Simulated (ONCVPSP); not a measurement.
**Zinc: generating and testing an ONCV potential**

Aim: build the potential from the settings below, then test how well it stands in for the atom: other configurations, scattering, ghost states and the plane-wave cutoff that it needs.

Method: ONCVPSP 4.0.1.1 (patched build), PBEsol, scalar-relativistic.

### Step 1. Starting point

Typed settings, in words:

```json
{"element": "zinc (Zn, Z = 30)", "type": "optimised norm-conserving Vanderbilt (ONCV)", "frozen core": "[Ne] 3s2", "valence charge": "18", "reference configuration": "3p6 3d10 4s2", "partial waves": "4s: rc 1.75 bohr, ncon 3, nbas 7, qcut 3.7 1/bohr, 2 projectors, debl 3.9 Ha; 3p: rc 0.95 bohr, ncon 3, nbas 7, qcut 18 1/bohr, 2 projectors, debl 2.9 Ha; 3d: rc 0.95 bohr, ncon 3, nbas 8, qcut 14 1/bohr, 2 projectors, debl 2.5 Ha", "local potential": "polynomial inside 0.90 bohr (lpopt 5, dvloc0 3 Ha)", "core correction": "Teter function, fcfact 3.75, rcfact 1.15"}
```

An earlier all-electron run gives the scale for the radii.

All-electron outer shells of the reference configuration (PBEsol, scalar-relativistic, ld1.x):

| shell | level (eV) | outermost node (bohr) | outermost maximum (bohr) |
| --- | --- | --- | --- |
| 3s | -128.92 | 0.28 | 0.59 |
| 3p | -83.26 | 0.25 | 0.59 |
| 3d | -10.17 | – | 0.56 |
| 4s | -6.00 | 0.85 | 2.09 |
| 4p | -1.07 | 0.92 | 3.04 |

### Step 2. The generation run

The input, Zn.dat:

```
# ATOM AND REFERENCE CONFIGURATION
# atsym  z   nc   nv     iexc    psfile
  Zn 30.00    4    3  -116133      upf
#
#   n    l    f
    1    0    2.00
    2    0    2.00
    2    1    6.00
    3    0    2.00
    3    1    6.00
    3    2   10.00
    4    0    2.00
#
# PSEUDOPOTENTIAL AND OPTIMIZATION
# lmax
    2
#
#   l,   rc,      ep,       ncon, nbas, qcut
    0    1.75    0.00    3    7    3.70
    1    0.95    0.00    3    7   18.00
    2    0.95    0.00    3    8   14.00
#
# LOCAL POTENTIAL
# lloc, lpopt,  rc(5),   dvloc0
    4    5    0.90    3.00
#
# VANDERBILT-KLEINMAN-BYLANDER PROJECTORs
# l, nproj, debl
    0    2    3.90
    1    2    2.90
    2    2    2.50
#
# MODEL CORE CHARGE
# icmod, fcfact, rcfact
    3    3.75    1.15
#
# LOG DERIVATIVE ANALYSIS
# epsh1, epsh2, depsh
   -5.00    5.00    0.04
#
# OUTPUT GRID
# rlmax, drl
    6.00    0.01
#
# TEST CONFIGURATIONS
# ncnf
    4
# nvcnf
#   n    l    f
    3
    3    1    6.00
    3    2   10.00
    4    0    1.00
#
    3
    3    1    6.00
    3    2   10.00
    4    0    0.00
#
    3
    3    1    6.00
    3    2    9.00
    4    0    0.00
#
    3
    3    1    6.00
    3    2    9.00
    4    0    2.00
#
```

On the command line:

```
$ oncvpsp.x < Zn.dat > Zn.out
```

Output in Zn.out (without the consistency checks and plot data):

```text
ONCVPSP  (Optimized Norm-Conservinng Vanderbilt PSeudopotential)
scalar-relativistic version 4.0.1.1, modified

#   n    l    f        energy (Ha)
    1    0    2.00    -3.4975222E+02
    2    0    2.00    -4.2529183E+01
    2    1    6.00    -3.6876660E+01
    3    0    2.00    -4.7378355E+00
    3    1    6.00    -3.0596018E+00
    3    2   10.00    -3.7369768E-01
    4    0    2.00    -2.2043144E-01

Reference configufation results
  iterations    29
  all-electron total energy (Ha)   -1.79460084D+03

Begin loop to  construct optimized pseudo wave functions
and semi-local pseudopoentials for all angular momenta

   Wellstate for l =  0  n =  6
     eigenvalue =   3.6796
     asymptotic potential =   4.1796
     half-point radius =  3.0918

Calculating optimized projector #   1

 for l=   0

    Fraction of norm inside rc  0.197830
    Optimizing pswf for qcut=   3.70 a_B^-1,  ecut=   6.86 Ha
    Residual kinetic energy error=  4.03D-04 Ha

    Energy error per electron        Cutoff
         Ha          eV             Ha
         0.01000     0.27211        3.78
         0.00100     0.02721        6.02
         0.00010     0.00272       13.62
         0.00001     0.00027       41.48

Calculating optimized projector #   2

 for l=   0

    Fraction of norm inside rc  0.114732
    Optimizing pswf for qcut=   3.70 a_B^-1,  ecut=   6.86 Ha
    Residual kinetic energy error=  7.60D-02 Ha

    Energy error per electron        Cutoff
         Ha          eV             Ha
         0.01000     0.27211       11.64
         0.00100     0.02721       27.92
         0.00010     0.00272       52.86
         0.00001     0.00027       62.37

WARNING wellstate: negative energy specified for n= 4 l=  1
WARNING scattering state with energy  0.25000000
WARNING will be used for the first projector

   Wellstate for l =  1  n =  4
     eigenvalue =   0.2500
     asymptotic potential =   0.7500
     half-point radius =  3.1203

Calculating optimized projector #   1

 for l=   1

    Fraction of norm inside rc  0.813917
    Optimizing pswf for qcut=  17.99 a_B^-1,  ecut= 161.84 Ha
    Residual kinetic energy error=  8.83D-09 Ha

    Energy error per electron        Cutoff
         Ha          eV             Ha
         0.01000     0.27211       37.96
         0.00100     0.02721       83.00
         0.00010     0.00272      107.29
         0.00001     0.00027      125.51

Calculating optimized projector #   2

 for l=   1

    Fraction of norm inside rc  0.036153
    Optimizing pswf for qcut=  17.99 a_B^-1,  ecut= 161.84 Ha
    Residual kinetic energy error=  1.07D-09 Ha

    Energy error per electron        Cutoff
         Ha          eV             Ha
         0.01000     0.27211       28.29
         0.00100     0.02721       39.29
         0.00010     0.00272       84.74
         0.00001     0.00027      109.15

   Wellstate for l =  2  n =  5
     eigenvalue =   2.1263
     asymptotic potential =   2.6263
     half-point radius =  3.4039

Calculating optimized projector #   1

 for l=   2

    Fraction of norm inside rc  0.639367
    Optimizing pswf for qcut=  13.99 a_B^-1,  ecut=  97.84 Ha
    Residual kinetic energy error=  8.85D-05 Ha

    Energy error per electron        Cutoff
         Ha          eV             Ha
         0.01000     0.27211       73.79
         0.00100     0.02721       85.81
         0.00010     0.00272       97.15
         0.00001     0.00027      353.96

Calculating optimized projector #   2

 for l=   2

    Fraction of norm inside rc  0.050501
    Optimizing pswf for qcut=  13.99 a_B^-1,  ecut=  97.84 Ha
    Residual kinetic energy error=  4.32D-05 Ha

    Energy error per electron        Cutoff
         Ha          eV             Ha
         0.01000     0.27211       66.51
         0.00100     0.02721       81.91
         0.00010     0.00272       93.57
         0.00001     0.00027      134.22

Construct Vanderbilt / Kleinmman-Bylander projectors

B matrix Hermiticity error, ll=   0
   1   2   -1.9898E-04

  Orthonormal projector coefficients  1.0285E+01  1.1277E+00

B matrix Hermiticity error, ll=   1
   1   2    4.4612E-04

  Orthonormal projector coefficients -9.3951E+01 -2.1581E+00

B matrix Hermiticity error, ll=   2
   1   2   -2.9993E-04

  Orthonormal projector coefficients -1.7671E+01 -5.1392E+00

Model core correction analysis
  based on d2Exc/dn_idn_j

d2excae - all-electron derivatives

   -3.898227D-02   -2.963620D-02   -2.152193D-03
   -2.963638D-02   -2.745683D-02   -6.310749D-03
   -2.152084D-03   -6.309394D-03   -3.382482D-02

d2excps - pseudofunction derivatives with no core correction

   -4.453066D-02   -3.597187D-02   -1.758430D-03
   -3.597213D-02   -3.179311D-02   -6.220850D-03
   -1.758313D-03   -6.219479D-03   -3.390710D-02

rms 2nd derivative error    3.803557E-03

rmatch, rhocmatch    0.3486   77.2520

Teter function model core charge with specified parameters

d2excps - pseudofunction derivatives with core correction

   -4.269907D-02   -3.519460D-02   -1.754261D-03
   -3.519480D-02   -3.133136D-02   -6.219082D-03
   -1.754143D-03   -6.217711D-03   -3.390709D-02

rms 2nd derivative error    3.179076E-03

Pseudoatom total energy -172.810051

Diagnostic tests using Vanderbilt-Kleinman-Bylander pseudopotentials
  1 or more projectors used as specified by nproj input data

   l    rcore       rmatch      e in        delta e   norm test  slope test

   0   1.7528529   1.8060734  -0.2204314   0.0000088   0.9999965   0.9998553
   0   1.7528529   1.8060734   3.6795686  -0.0000151   1.0002460   1.0002460

   1   0.9522510   0.9811634  -3.0596018   0.0027822   0.9992263   1.0000455
   1   0.9522510   0.9811634   0.2500000   0.0038534   1.0016968   1.0016968

   2   0.9522510   0.9811634  -0.3736977  -0.0001970   1.0001074   0.9998930
   2   0.9522510   0.9811634   2.1263023  -0.0000022   1.0004058   1.0004058

 Testing for bound ghosts
   n   l    E NL Schr. Eq   E Basis Diag.   E Cutoff

   1   0       -0.220423       -0.200212     60.50

       1                      -38.416981    245.78  WARNING - GHOST(-)
   2   1       -3.056820       -3.056479    245.78

   3   2       -0.373895       -0.355058    379.64

 Testing for highly-localized positive-energy ghosts
       l    <radius>/rc     E Basis Diag.   E Cutoff

       0        0.237336        0.210827     60.50  WARNING - GHOST(+)

Test configuration 0

   n   l     f        eae           eps        diff
   1   0  2.0000 -349.75222059
   2   0  2.0000  -42.52918286
   2   1  6.0000  -36.87665973
   3   0  2.0000   -4.73783554
   3   1  6.0000   -3.05960177   -3.05681958    2.78D-03
   3   2 10.0000   -0.37369768   -0.37389469   -1.97D-04
   4   0  2.0000   -0.22043144   -0.22042265    8.80D-06

    Total energies and differences
      AE_ref= -1.79460084D+03  AE_tst= -1.79460084D+03  dif=  0.00D+00
      PS_ref= -1.72810051D+02  PS_tst= -1.72810051D+02  dif=  1.42D-13
      PSP excitation error= -1.42D-13

Test configuration 1

   n   l     f        eae           eps        diff
   1   0  2.0000 -350.10909878
   2   0  2.0000  -42.87852933
   2   1  6.0000  -37.22663779
   3   0  2.0000   -5.09328912
   3   1  6.0000   -3.41559161   -3.41041603    5.18D-03
   3   2 10.0000   -0.72736627   -0.72601373    1.35D-03
   4   0  1.0000   -0.51395943   -0.51444991   -4.90D-04

    Total energies and differences
      AE_ref= -1.79460084D+03  AE_tst= -1.79423701D+03  dif=  3.64D-01
      PS_ref= -1.72810051D+02  PS_tst= -1.72444087D+02  dif=  3.66D-01
      PSP excitation error= -2.14D-03

Test configuration 2

psatom: WARNING lschvkbb convergence error n,l,iter=   1   0  32
ea(ii),et,emin,emax -5.537861E-01 -5.670149E-01 -5.670149E-01 -5.670149E-01
run_config: WARNING for fully non-local PS atom, stg. 1
 WARNING no output for configuration 3

Test configuration 3

psatom: WARNING lschvkbb convergence error n,l,iter=   1   0  19
ea(ii),et,emin,emax -5.071028E-01 -5.289098E-01 -5.289098E-01 -5.289098E-01
run_config: WARNING for fully non-local PS atom, stg. 1
 WARNING no output for configuration 4

Test configuration 4

psatom: WARNING lschvkbb convergence error n,l,iter=   1   0  39
ea(ii),et,emin,emax -4.682003E-01 -4.775742E-01 -4.775742E-01 -4.775742E-01
run_config: WARNING for fully non-local PS atom, stg. 1
 WARNING no output for configuration 5
```

It took 4.9 s on 1 thread of Neoverse-N1, shared host.

The projector energies used in the p channel were -3.060, 0.250 Ha; the program set a typed value aside.

Partial waves on a coarse radial grid (AE all-electron, PS pseudo):

| r (bohr) | 3d AE | 3d PS | 3p AE | 3p PS |
| --- | --- | --- | --- | --- |
| 0.088 | 0.0928 | 0.0203 | -0.6111 | 0.0782 |
| 0.175 | 0.3599 | 0.1407 | -0.5053 | 0.2859 |
| 0.262 | 0.6426 | 0.3877 | 0.0921 | 0.5662 |
| 0.350 | 0.8555 | 0.7027 | 0.6774 | 0.8530 |
| 0.438 | 0.9801 | 0.9742 | 1.0617 | 1.0830 |
| 0.525 | 1.0304 | 1.1207 | 1.2408 | 1.2191 |
| 0.612 | 1.0298 | 1.1370 | 1.2734 | 1.2564 |
| 0.700 | 0.9968 | 1.0681 | 1.2132 | 1.2080 |
| 0.788 | 0.9454 | 0.9730 | 1.1040 | 1.1037 |
| 0.875 | 0.8860 | 0.8896 | 0.9762 | 0.9767 |
| 0.962 | 0.8235 | 0.8234 | 0.8457 | 0.8463 |
| 1.050 | 0.7607 | 0.7606 | 0.7206 | 0.7213 |
| 1.138 | 0.7002 | 0.7001 | 0.6074 | 0.6080 |
| 1.225 | 0.6438 | 0.6437 | 0.5088 | 0.5094 |
| 1.312 | 0.5912 | 0.5911 | 0.4236 | 0.4242 |
| 1.400 | 0.5420 | 0.5419 | 0.3503 | 0.3507 |
| 1.487 | 0.4973 | 0.4972 | 0.2891 | 0.2895 |
| 1.575 | 0.4558 | 0.4557 | 0.2374 | 0.2377 |
| 1.662 | 0.4183 | 0.4182 | 0.1949 | 0.1952 |
| 1.750 | 0.3836 | 0.3835 | 0.1593 | 0.1595 |
| 1.838 | 0.3519 | 0.3518 | 0.1299 | 0.1302 |
| 1.925 | 0.3234 | 0.3233 | 0.1061 | 0.1063 |
| 2.012 | 0.2972 | 0.2971 | 0.0866 | 0.0867 |
| 2.100 | 0.2731 | 0.2730 | 0.0704 | 0.0705 |
| 2.188 | 0.2510 | 0.2509 | 0.0572 | 0.0573 |
| 2.275 | 0.2310 | 0.2309 | 0.0465 | 0.0466 |

Densities times 4π (e/bohr³); a dash where the program caps the true core:

| r (bohr) | pseudo valence | true core | model core |
| --- | --- | --- | --- |
| 0.088 | 5.272 | – | 248.5 |
| 0.262 | 49.94 | 327.1 | 70.45 |
| 0.438 | 86.19 | 26.02 | 3.483 |
| 0.612 | 59.86 | 10.22 | 0.000725 |
| 0.788 | 27.13 | 4.091 | 5.706e-05 |
| 0.962 | 12.12 | 1.413 | 4.067e-05 |
| 1.138 | 5.701 | 0.4468 | 1.347e-05 |
| 1.312 | 2.901 | 0.1385 | 0 |
| 1.487 | 1.613 | 0.0421 | 0 |
| 1.662 | 0.9833 | 0.01275 | 0 |
| 1.838 | 0.6425 | 0.003828 | 0 |
| 2.012 | 0.4445 | 0.001171 | 0 |
| 2.188 | 0.3173 | 0.0003548 | 0 |

### Step 3. Transferability, from the output's test configurations

3 tests gave no usable energy difference (3p6 3d10 4s0; 3p6 3d9 4s0; 3p6 3d9 4s2).

Energies count from the reference configuration 3p6 3d10 4s2; the error is all-electron less pseudo.

| valence configuration | charge | ΔE all-electron (eV) | error AE − PS (meV) |
| --- | --- | --- | --- |
| 3p6 3d10 4s1 | +1 | 9.900 | -58 |

### Step 4. Scattering by logarithmic derivatives

Taken from the files of the generation run. The phase is arctan(r·R′/R) of the radial function R, unwrapped, with energies in Ha. A pole is an energy at which the radial function vanishes at the test radius. The pseudo phase is shifted by a multiple of π to meet the all-electron one at the reference energy. Levels narrower than the energy grid can be missing from the poles. The last column is the largest difference on the grid between −0.5 and +0.5 Ha.

| channel | radius (bohr) | reference (Ha) | poles AE | poles PS | window around the reference with phases within 0.05 rad (Ha) | largest difference near zero (rad) |
| --- | --- | --- | --- | --- | --- | --- |
| s | 1.77 | -0.22 | -4.71, 2.77 | 0.21, 2.77 | -4.4 to 0.2 | 3.126 |
| p | 0.96 | -3.06 | -0.62 | -0.62 | the whole range | 0.000 |
| d | 0.96 | -0.37 | 1.92 | 1.92 | the whole range | 0.000 |

Phases (rad) along the scan:

| E (Ha) | s AE | s PS | p AE | p PS |
| --- | --- | --- | --- | --- |
| -4.96 | 1.251 | -1.809 | -0.127 | -0.127 |
| -4.48 | -1.772 | -1.827 | -0.519 | -0.518 |
| -4.00 | -1.827 | -1.850 | -0.839 | -0.838 |
| -3.52 | -1.863 | -1.878 | -1.064 | -1.063 |
| -3.04 | -1.904 | -1.916 | -1.219 | -1.218 |
| -2.56 | -1.958 | -1.968 | -1.329 | -1.328 |
| -2.08 | -2.037 | -2.046 | -1.411 | -1.410 |
| -1.60 | -2.166 | -2.175 | -1.474 | -1.474 |
| -1.12 | -2.408 | -2.417 | -1.526 | -1.525 |
| -0.64 | -2.916 | -2.920 | -1.569 | -1.569 |
| -0.16 | -3.667 | -3.667 | -1.607 | -1.607 |
| 0.32 | -4.155 | -7.281 | -1.642 | -1.642 |
| 0.80 | -4.390 | -7.529 | -1.674 | -1.674 |
| 1.28 | -4.519 | -7.659 | -1.706 | -1.706 |
| 1.76 | -4.601 | -7.742 | -1.737 | -1.736 |
| 2.24 | -4.660 | -7.801 | -1.768 | -1.768 |
| 2.72 | -4.707 | -7.849 | -1.801 | -1.801 |
| 3.20 | -4.750 | -7.891 | -1.837 | -1.837 |
| 3.68 | -4.791 | -7.933 | -1.877 | -1.876 |
| 4.16 | -4.837 | -7.979 | -1.921 | -1.920 |
| 4.64 | -4.894 | -8.036 | -1.974 | -1.972 |

### Step 5. Convergence and ghost test

From the same output: the cutoffs (Ha) at which the residual kinetic energy of the hardest occupied pseudo-wave falls to 1 and 0.1 mHa per electron are 86 Ha and 107 Ha.

The program's own ghost test: GHOST(-) flagged for p at -1045.4 eV; GHOST(+) flagged for s at 5.7 eV.

Cutoff (Ha) at which the first wave of each channel reaches a given error (Ha per electron):

| error | s | p | d |
| --- | --- | --- | --- |
| 1.0e-02 | 3.8 | 38.0 | 73.8 |
| 3.2e-03 | 4.9 | 61.3 | 80.6 |
| 1.0e-03 | 6.0 | 83.0 | 85.8 |
| 3.2e-04 | 7.4 | 96.4 | 91.1 |
| 1.0e-04 | 13.6 | 107.3 | 97.2 |
| 3.2e-05 | 33.3 | 116.9 | 207.4 |
| 1.0e-05 | 41.5 | 125.5 | 354.0 |

### Step 6. Outcome

```
                                                quantity                                         value
  cutoffs for 1 and 0.1 mHa per electron, occupied waves                              86 Ha and 107 Ha
                                            bound ghosts                              p at -1045.38 eV
                                          GHOST(+) flags                                     s at 6 eV
                       largest miss of a reference level                                   76 meV (3p)
                            largest test error (AE − PS)  -58 meV, for 3p6 3d10 4s1 (3 tests unsolved)
largest phase difference near zero energy, channels read                                     3.126 rad
 rms error of d²Exc/dn², without and with the model core                             3.80 and 3.18 mHa
                 projector energies reset by the program                           p: -3.060, 0.250 Ha
```

What this shows: A bound ghost (p) makes it unfit for use: electrons can fall into a state that the atom doesn't have. Close by lies the frozen 2p level (-1003.5 eV). Already in the reference configuration the 3p level is off by 76 meV. By total energies transferability is fair where solved: the largest error is 58 meV on 9.9 eV, for 3p6 3d10 4s1. Of the tests 3 gave no usable energy difference, which is a warning in itself. It counts as very hard, with 86 Ha needed at the looser tolerance. Near zero energy the largest phase difference among the channels read is 3.13 rad, in the s channel. A step near π is an extra or missing state, not a misfit of shape. The pseudo curves have a pole with no partner nearby in the atom's: s at 0.21 Ha. At positive energy that is a spurious or a displaced resonance. The program also flags highly localised states, GHOST(+) (s). These are tests on the free atom; a crystal test is still owed.
